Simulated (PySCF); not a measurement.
# C3H4Be (BeMe(CCH)) at 6 levels

We compute a comparison of 6 runs (HF/STO-3G, HF/def2-SVP, HF/cc-pVTZ, B3LYP/6-31G*, B3LYP/def2-SVP, PBE0/def2-SVP) of C3H4Be (BeMe(CCH)). Input form: a Python script.

The calculation is run with PySCF 2.14.0.

**1. Starting point**

The species is C3H4Be (8 atoms), meant as a singlet with charge 0. As SMILES, `C#[C][Be][CH3]`. The shape comes from GFN2-xTB, which is rough for such elements, and wasn't checked as a minimum.

Bond lengths: Be1–C2 1.722 Å, Be1–C6 1.660 Å, C6–C7 1.208 Å, C2–H3 1.091 Å, C2–H4 1.091 Å, C2–H5 1.091 Å, C7–H8 1.055 Å. Angles: C2–Be1–C6 179.3°, Be1–C6–C7 179.5°, Be1–C2–H3 114.0°, Be1–C2–H4 114.4°, Be1–C2–H5 113.9°, C6–C7–H8 179.3°, H3–C2–H4 104.5°, H3–C2–H5 104.5°, H4–C2–H5 104.5°.

**2. Energy and forces at HF/STO-3G (run 1)**

start.xyz

```xyz
8
C3H4Be
Be     0.005940     0.009270     0.028260
C     -0.005190    -0.017850     1.750060
H     -0.826980     0.543860     2.197790
H      0.892070     0.395340     2.213580
H     -0.095710    -1.018870     2.175440
C      0.005350     0.019370    -1.631340
C      0.011330     0.033870    -2.839240
H      0.013180     0.035010    -3.894550
```

run.py

```python
from pyscf import gto, scf

molecule = gto.Mole()
molecule.atom = 'start.xyz'
molecule.charge = 0
molecule.spin = 0
molecule.basis = 'sto-3g'
molecule.max_memory = 1860
molecule.verbose = 3
molecule.build()

mf = scf.RHF(molecule)
mf.conv_tol = 1e-10
mf.kernel()
if not mf.converged:
    mf = mf.newton().run(mf.mo_coeff, mf.mo_occ)

etot = mf.e_tot
print('Final energy', etot)
grad = mf.nuc_grad_method().kernel()
dip = mf.dip_moment()
pop, q = mf.mulliken_pop()
```

Started as:

```sh
$ OMP_NUM_THREADS=1 python run.py
```

Log:

```text
converged SCF energy = -128.907893612506
Final energy -128.9078936125063
--------------- RHF gradients ---------------
         x                y                z
0 Be     0.0002638833     0.0004397367     0.0029879383
1 C     0.0004505021     0.0002511478    -0.0123097779
2 H    -0.0010514381     0.0005037013     0.0087223464
3 H     0.0007353637     0.0002167543     0.0089168974
4 H    -0.0001852497    -0.0012682847     0.0086297583
5 C    -0.0007656443    -0.0014768565     0.0496991681
6 C     0.0006869414     0.0018472879    -0.0795977282
7 H    -0.0001343584    -0.0005134867     0.0129513975
----------------------------------------------
Dipole moment(X, Y, Z, Debye):  0.01080,  0.01413, -0.24066
 ** Mulliken pop  **
pop of  0 Be 1s           1.99245
pop of  0 Be 2s           0.79802
pop of  0 Be 2px          0.09561
pop of  0 Be 2py          0.09580
pop of  0 Be 2pz          0.72445
pop of  1 C 1s            1.99177
pop of  1 C 2s            1.20435
pop of  1 C 2px           0.98999
pop of  1 C 2py           0.98978
pop of  1 C 2pz           1.11966
pop of  2 H 1s            0.94702
pop of  3 H 1s            0.94691
pop of  4 H 1s            0.94696
pop of  5 C 1s            1.99383
pop of  5 C 2s            1.19702
pop of  5 C 2px           0.95754
pop of  5 C 2py           0.95747
pop of  5 C 2pz           1.04015
pop of  6 C 1s            1.99447
pop of  6 C 2s            1.13333
pop of  6 C 2px           0.97877
pop of  6 C 2py           0.97883
pop of  6 C 2pz           1.02816
pop of  7 H 1s            0.89768
 ** Mulliken atomic charges  **
charge of    0Be =      0.29368
charge of    1C =     -0.29555
charge of    2H =      0.05298
charge of    3H =      0.05309
charge of    4H =      0.05304
charge of    5C =     -0.14601
charge of    6C =     -0.11356
charge of    7H =      0.10232
```

It took 2.7 s on 1 thread of Intel Xeon at 2.50GHz (Skylake/Cascade Lake), shared host; peak memory 0.12 GiB.

**3. Energy and gradient at HF/def2-SVP (run 2)**

start.xyz is that of step 2.

run.py

```python
from pyscf import gto

mol = gto.M(
    atom='start.xyz',
    verbose=3,
    basis='def2-svp',
    max_memory=1860,
    spin=0,
)

myscf = mol.RHF()
myscf.conv_tol = 1e-10
myscf.kernel()
if not myscf.converged:
    myscf = myscf.newton().run(myscf.mo_coeff, myscf.mo_occ)

energy = myscf.e_tot
print('E = %.10f Eh' % energy)
grad = myscf.nuc_grad_method().kernel()
myscf.analyze()
```

Started as:

```sh
$ OMP_NUM_THREADS=1 python run.py
```

Log:

```text
converged SCF energy = -130.424431503772
[... 17 lines left out ...]
MO #8   energy= -0.570442386994073 occ= 2
[... 8 lines left out ...]
MO #17  energy= 0.188706383269893  occ= 0
[... 8 lines left out ...]
MO #26  energy= 0.410362085248914  occ= 0
[... 8 lines left out ...]
MO #35  energy= 0.875037660053703  occ= 0
[... 8 lines left out ...]
MO #44  energy= 1.43638930416207   occ= 0
[... 8 lines left out ...]
MO #53  energy= 2.03819352573593   occ= 0
[... 8 lines left out ...]
MO #62  energy= 2.65267686478881   occ= 0
[... 8 lines left out ...]
MO #71  energy= 4.02545503725041   occ= 0
[... 9 lines left out ...]
Dipole moment(X, Y, Z, Debye):  0.01395,  0.01552, -0.40659
```

Wall time 7.2 s (1 thread of Intel Xeon at 2.50GHz (Skylake/Cascade Lake), shared host); peak memory 0.14 GiB.

Runs 3 to 4 aren't shown in full; the table further down has their settings and results.

**4. Energy and forces at B3LYP/def2-SVP (run 5)**

input.py

```python
from pyscf import gto, dft

mol = gto.Mole()
mol.atom = '''
Be   0.005940   0.009270   0.028260
C   -0.005190  -0.017850   1.750060
H   -0.826980   0.543860   2.197790
H    0.892070   0.395340   2.213580
H   -0.095710  -1.018870   2.175440
C    0.005350   0.019370  -1.631340
C    0.011330   0.033870  -2.839240
H    0.013180   0.035010  -3.894550
'''
mol.basis = 'def2-svp'
mol.verbose = 4
mol.spin = 0
mol.max_memory = 1860
mol.build()

mf = dft.RKS(mol, xc='b3lyp')
mf.grids.level = 5
mf.conv_tol = 1e-10
mf.kernel()
if not mf.converged:
    mf = mf.newton().run(mf.mo_coeff, mf.mo_occ)

e_tot = mf.e_tot
print('Final energy', e_tot)
grad = mf.nuc_grad_method().kernel()
dip = mf.dip_moment()
pop, q = mf.mulliken_pop()
```

Started as:

```sh
$ OMP_NUM_THREADS=1 python input.py
```

Log:

```text
PySCF version 2.14.0

[... 74 lines left out ...]
converged SCF energy = -131.328406917029
Final energy -131.3284069170291
[... 12 lines left out ...]
Dipole moment(X, Y, Z, Debye):  0.01008,  0.01124, -0.37792
[... 80 lines left out ...]
charge of    7H =     -0.00012
```

It took 39 s on 1 thread of Intel Xeon at 2.50GHz (Skylake/Cascade Lake), shared host; peak memory 0.71 GiB.

**5. Energy and forces at PBE0/def2-SVP (run 6)**

calc.py

```python
from pyscf import gto, dft

mol = gto.M(
    atom=[
    ('Be', (0.005940, 0.009270, 0.028260)),
    ('C', (-0.005190, -0.017850, 1.750060)),
    ('H', (-0.826980, 0.543860, 2.197790)),
    ('H', (0.892070, 0.395340, 2.213580)),
    ('H', (-0.095710, -1.018870, 2.175440)),
    ('C', (0.005350, 0.019370, -1.631340)),
    ('C', (0.011330, 0.033870, -2.839240)),
    ('H', (0.013180, 0.035010, -3.894550)),
],
    verbose=3,
    max_memory=1860,
    spin=0,
    basis='def2-svp',
)

calc0 = dft.RKS(mol)
calc0.xc = 'pbe0'
calc0.conv_tol = 1e-10
calc0.grids.level = 5
calc0.kernel()
if not calc0.converged:
    calc0 = calc0.newton().run(calc0.mo_coeff, calc0.mo_occ)

etot = calc0.e_tot
print('E(%s) = %.9f' % ('PBE0', etot))
grad = calc0.nuc_grad_method().kernel()
calc0.analyze()
```

Started as:

```sh
$ OMP_NUM_THREADS=1 python calc.py
```

Log:

```text
converged SCF energy = -131.137059108204
[... 17 lines left out ...]
MO #8   energy= -0.41886489831669  occ= 2
[... 8 lines left out ...]
MO #17  energy= 0.10221008642949   occ= 0
[... 8 lines left out ...]
MO #26  energy= 0.261896168582704  occ= 0
[... 8 lines left out ...]
MO #35  energy= 0.674643186802752  occ= 0
[... 8 lines left out ...]
MO #44  energy= 1.19093581325026   occ= 0
[... 8 lines left out ...]
MO #53  energy= 1.76923530935985   occ= 0
[... 8 lines left out ...]
MO #62  energy= 2.35099483951245   occ= 0
[... 8 lines left out ...]
MO #71  energy= 3.65056739157359   occ= 0
[... 9 lines left out ...]
Dipole moment(X, Y, Z, Debye):  0.01029,  0.01108, -0.33523
```

Run time: 39 s. Hardware: 1 thread of Intel Xeon at 2.50GHz (Skylake/Cascade Lake), shared host; peak memory 0.72 GiB.

**6. Overview of the runs**

```
run                               level  Cartesian functions  integration grid  energy (Eh)  dipole moment (D)  HOMO energy (eV)  LUMO energy (eV)  wall time
  1                           HF/STO-3G                   no                 –  -128.907894               0.24             -9.09              5.74      2.7 s
  2                         HF/def2-SVP                   no                 –  -130.424432               0.41            -10.86              2.32      7.2 s
  3                          HF/cc-pVTZ                   no                 –  -130.573362               0.31            -10.81              2.18       98 s
  4  B3LYP/6-31G* (Cartesian functions)                  yes                 5  -131.426777               0.33             -7.60             -0.61       34 s
  5                      B3LYP/def2-SVP                   no                 5  -131.328407               0.38             -7.91             -0.92       39 s
  6                       PBE0/def2-SVP                   no                 5  -131.137059               0.34             -8.21             -0.73       39 s
```

**7. Summary of results**

| quantity | value |
| --- | --- |
| run 6: total energy | -131.13706 Eh |
| run 6: dipole moment | 0.34 D |
| run 6: HOMO energy | -8.21 eV |
| run 6: LUMO energy | -0.73 eV |
| run 6: HOMO–LUMO gap | 7.47 eV |
| run 6: largest force on an atom | 1.859 eV/Å |

The dipole moment (its size) runs from 0.24 D (HF/STO-3G) to 0.41 D (HF/def2-SVP). The HOMO–LUMO gap runs from 6.98 eV (B3LYP/def2-SVP) to 14.83 eV (HF/STO-3G). The two ends differ in method and basis. Totals of different functionals can't be ranked against each other. In run 1 the basis is minimal, so the values are rough. All runs together took 3.7 min, the longest 98 s.
